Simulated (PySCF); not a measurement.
# C4H5ClGe: the cost of one run

Computed with PySCF 2.14.0, with density-fitted response routines of our own, on a single molecule in the gas phase. Atoms are numbered from 0 throughout.

### Step 1. The molecule as given

11 atoms, charge 0, multiplicity 1; geometry from: GFN2-xTB. The atoms were then displaced at random by about 0.01 Å, so the start is not that level's minimum.

Bonds of the start (Å): Cl0–C1 1.69, C1–C2 1.32, C2–C3 1.50, C3–C4 1.33, C4–Ge5 1.95, Ge5–C1 1.97, C2–H6 1.08, C3–H7 1.06, C4–H8 1.09, Ge5–H9 1.50, Ge5–H10 1.48.

### Step 2. Optimising the geometry at PBE0-D3(BJ)/def2-SVP

What the job is given:

```
{"job": {"xc": "PBE0", "basis": "def2-SVP", "d3": "d3bj", "grid": 1, "shake": 0.01, "kind": "geom"}, "charge": 0, "multiplicity": 1}
Cl    -2.571760    -1.266070    -0.771640
C     -1.082050    -0.596520    -0.328760
C     -0.024100    -1.346440    -0.061760
C      1.238400    -0.617860     0.308840
C      1.163910     0.711570     0.340980
Ge    -0.631520     1.314260    -0.132430
H      0.016720    -2.424920    -0.090170
H      2.109580    -1.186280     0.536030
H      2.023170     1.317610     0.633540
H     -1.427550     1.991260     0.947100
H     -0.776680     2.077560    -1.397390
```

On the command line:

```bash
$ OMP_NUM_THREADS=1 python probes_run.py task.json out
```

The driver reads the jobs from task.json and runs them one after another.

Q: Estimate the wall time and peak memory of this first job on 1 thread of Arm Neoverse V2, shared host.

About 54 s, with a peak of 0.51 GiB.
